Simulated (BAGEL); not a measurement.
# CH4N2OSi (SMILES N#C[SiH](N)O) at HF/3-21G (density fitting with qzvpp-jkfit)

What is the vertical ionisation energy of CH4N2OSi at HF/3-21G (density fitting with qzvpp-jkfit)? 

The calculation is run with BAGEL 1.2.2.

1 further run of the same task is left out (set aside as unsound or not needed).

## (1) Starting point

CH4N2OSi: 9 atoms, total charge 0, spin state singlet. As SMILES, `N#C[SiH](N)O`. The shape is that of a GFN2-xTB optimisation. This is one conformer, not always the lowest.

Bond lengths: N1–C2 1.145 Å, C2–Si3 1.874 Å, Si3–N4 1.722 Å, Si3–O5 1.618 Å, Si3–H6 1.457 Å, N4–H7 1.008 Å, N4–H8 1.007 Å, O5–H9 0.953 Å. Some angles: N1–C2–Si3 178.4°, C2–Si3–N4 102.0°, C2–Si3–O5 112.7°, N4–Si3–O5 110.0°, C2–Si3–H6 109.4°, N4–Si3–H6 121.1°, O5–Si3–H6 101.9°, Si3–N4–H7 118.9°, Si3–N4–H8 119.6°, Si3–O5–H9 122.1°.

## (2) The energy at HF/3-21G (density fitting with qzvpp-jkfit)

Contents of job.json:

```json
{ "bagel": [

{
  "title": "molecule",
  "basis": "3-21g",
  "df_basis": "qzvpp-jkfit",
  "angstrom": true,
  "geometry": [
    { "atom": "N", "xyz": [    2.191590,   -0.756900,    1.703920 ] },
    { "atom": "C", "xyz": [    1.414690,   -0.293930,    1.001880 ] },
    { "atom": "Si", "xyz": [    0.178550,    0.466290,   -0.184220 ] },
    { "atom": "N", "xyz": [   -0.674080,   -0.919520,   -0.747790 ] },
    { "atom": "O", "xyz": [   -0.843070,    1.486960,    0.546370 ] },
    { "atom": "H", "xyz": [    0.874860,    1.350260,   -1.109270 ] },
    { "atom": "H", "xyz": [   -1.483110,   -0.788360,   -1.333970 ] },
    { "atom": "H", "xyz": [   -0.160330,   -1.732160,   -1.046420 ] },
    { "atom": "H", "xyz": [   -1.499100,    1.187360,    1.169510 ] }
  ]
},
{
  "title": "hf"
},
{
  "title": "print",
  "file": "orbitals.molden",
  "orbitals": true
}

]}
```

Started as:

```sh
$ BAGEL_NUM_THREADS=1 BAGEL job.json > job.out
```

The log of the run:

```text
* using 1 threads per process

  ===============================================================
  ===============================================================

  *** Geometry ***

  { "atom" : "N", "xyz" : [      4.141505,     -1.430334,      3.219942 ] },
  { "atom" : "C", "xyz" : [      2.673377,     -0.555447,      1.893279 ] },
  { "atom" : "Si", "xyz" : [      0.337411,      0.881160,     -0.348125 ] },
  { "atom" : "N", "xyz" : [     -1.273827,     -1.737641,     -1.413118 ] },
  { "atom" : "O", "xyz" : [     -1.593171,      2.809947,      1.032490 ] },
  { "atom" : "H", "xyz" : [      1.653246,      2.551622,     -2.096216 ] },
  { "atom" : "H", "xyz" : [     -2.802672,     -1.489784,     -2.520838 ] },
  { "atom" : "H", "xyz" : [     -0.302980,     -3.273308,     -1.977447 ] },
  { "atom" : "H", "xyz" : [     -2.832888,      2.243785,      2.210054 ] },

  Number of auxiliary basis functions:      506

  Since a DF basis is specified, we compute 2- and 3-index integrals:
    o Being stored without compression. Storage requirement is 0.013 GB

  Number of basis functions:       57
  Number of electrons      :       46

    * METHOD: MOLECULE                             0.17

  *** RHF ***

  === Nuclear Repulsion ===
   210.9964991166

      * DIIS with orbital gradients will be used.

  === RHF iteration (3-21g) ===
      0       -509.95407183          0.03154572           0.04
      1       -510.08686729          0.02276045           0.04
      2       -510.19483208          0.00340461           0.04
      3       -510.19772927          0.00135763           0.04
      4       -510.19823640          0.00017384           0.04
      5       -510.19825468          0.00006468           0.04
      6       -510.19825692          0.00002642           0.04
      7       -510.19825734          0.00001096           0.04
      8       -510.19825742          0.00000663           0.04
      9       -510.19825745          0.00000442           0.04
     10       -510.19825747          0.00000209           0.04
     11       -510.19825747          0.00000075           0.04
     12       -510.19825747          0.00000031           0.04
     13       -510.19825747          0.00000012           0.04
     14       -510.19825747          0.00000006           0.04
     15       -510.19825747          0.00000004           0.04
     16       -510.19825747          0.00000002           0.04
     17       -510.19825747          0.00000001           0.04
    * SCF iteration converged.

    * Permanent dipole moment:
           (    1.155960,     0.266498,     1.109231) a.u.

    * METHOD: HF                                   0.78

    * METHOD: PRINT                                0.01

  ===============================================================
```

Wall time 1.2 s (1 thread of Arm Neoverse V2, shared host); peak memory 0.091 GiB.

## (3) The doublet cation at the same level

Contents of input.json:

```json
{ "bagel" : [

{
  "title" : "molecule",
  "basis" : "3-21g",
  "df_basis" : "qzvpp-jkfit",
  "angstrom" : true,
  "geometry" : [
    { "atom" : "N", "xyz" : [    2.191590,   -0.756900,    1.703920 ] },
    { "atom" : "C", "xyz" : [    1.414690,   -0.293930,    1.001880 ] },
    { "atom" : "Si", "xyz" : [    0.178550,    0.466290,   -0.184220 ] },
    { "atom" : "N", "xyz" : [   -0.674080,   -0.919520,   -0.747790 ] },
    { "atom" : "O", "xyz" : [   -0.843070,    1.486960,    0.546370 ] },
    { "atom" : "H", "xyz" : [    0.874860,    1.350260,   -1.109270 ] },
    { "atom" : "H", "xyz" : [   -1.483110,   -0.788360,   -1.333970 ] },
    { "atom" : "H", "xyz" : [   -0.160330,   -1.732160,   -1.046420 ] },
    { "atom" : "H", "xyz" : [   -1.499100,    1.187360,    1.169510 ] }
  ]
},
{ "title" : "uhf", "charge" : 1, "nopen" : 1 },
{ "title" : "print", "file" : "orbitals.molden", "orbitals" : true }

]}
```

Started as:

```sh
$ BAGEL_NUM_THREADS=1 BAGEL input.json > input.out
```

The log of the run:

```text
* using 1 threads per process

  ===============================================================
  ===============================================================

  *** Geometry ***

  { "atom" : "N", "xyz" : [      4.141505,     -1.430334,      3.219942 ] },
  { "atom" : "C", "xyz" : [      2.673377,     -0.555447,      1.893279 ] },
  { "atom" : "Si", "xyz" : [      0.337411,      0.881160,     -0.348125 ] },
  { "atom" : "N", "xyz" : [     -1.273827,     -1.737641,     -1.413118 ] },
  { "atom" : "O", "xyz" : [     -1.593171,      2.809947,      1.032490 ] },
  { "atom" : "H", "xyz" : [      1.653246,      2.551622,     -2.096216 ] },
  { "atom" : "H", "xyz" : [     -2.802672,     -1.489784,     -2.520838 ] },
  { "atom" : "H", "xyz" : [     -0.302980,     -3.273308,     -1.977447 ] },
  { "atom" : "H", "xyz" : [     -2.832888,      2.243785,      2.210054 ] },

  Number of auxiliary basis functions:      506

  Since a DF basis is specified, we compute 2- and 3-index integrals:
    o Being stored without compression. Storage requirement is 0.013 GB

  Number of basis functions:       57
  Number of electrons      :       46

    * METHOD: MOLECULE                             0.17

  *** Open-shell HF ***

  === Nuclear Repulsion ===
   210.9964991166

      * DIIS with orbital gradients will be used.

  === UHF iteration (3-21g) ===
      0       -509.55349179          0.05939727           0.07
      1       -509.68228134          0.05110856           0.07
      2       -509.71733714          0.04988259           0.07
      3       -509.84790392          0.00436328           0.07
      4       -509.85281923          0.00238616           0.07
      5       -509.85512554          0.00086006           0.07
      6       -509.85557820          0.00030722           0.07
      7       -509.85568882          0.00014717           0.07
      8       -509.85573334          0.00008812           0.08
      9       -509.85574740          0.00005479           0.07
[... 36 lines of this table left out ...]
     46       -509.85575650          0.00000002           0.07
     47       -509.85575650          0.00000001           0.07
     48       -509.85575650          0.00000001           0.07
     49       -509.85575650          0.00000001           0.07
    * SCF iteration converged.

    * S^2 (UHF) is 0.7601

    * Permanent dipole moment:
           (    2.314127,     1.586883,     2.499079) a.u.

    * METHOD: UHF                                  3.74

    * METHOD: PRINT                                0.01

  ===============================================================
```

Wall time 4.2 s (1 thread of Arm Neoverse V2, shared host); peak memory 0.091 GiB.

## (4) Outcome

Level: HF/3-21G (density fitting with qzvpp-jkfit).

| quantity | value |
| --- | --- |
| singlet CH4N2OSi: total energy | -510.19826 Eh |
| singlet CH4N2OSi: dipole moment | 4.13 D |
| singlet CH4N2OSi: HOMO energy | -11.57 eV |
| singlet CH4N2OSi: LUMO energy | 3.84 eV |
| singlet CH4N2OSi: HOMO–LUMO gap | 15.41 eV |
| doublet cation: total energy | -509.85576 Eh |
| doublet cation: ⟨S²⟩ | 0.760 |
| vertical ionisation energy (to the doublet cation) | 9.320 eV |

What this shows: The vertical ionisation energy comes to 9.32 eV (899 kJ/mol). −ε(HOMO) before ionisation, 11.57 eV, is 2.25 eV above this ionisation energy.
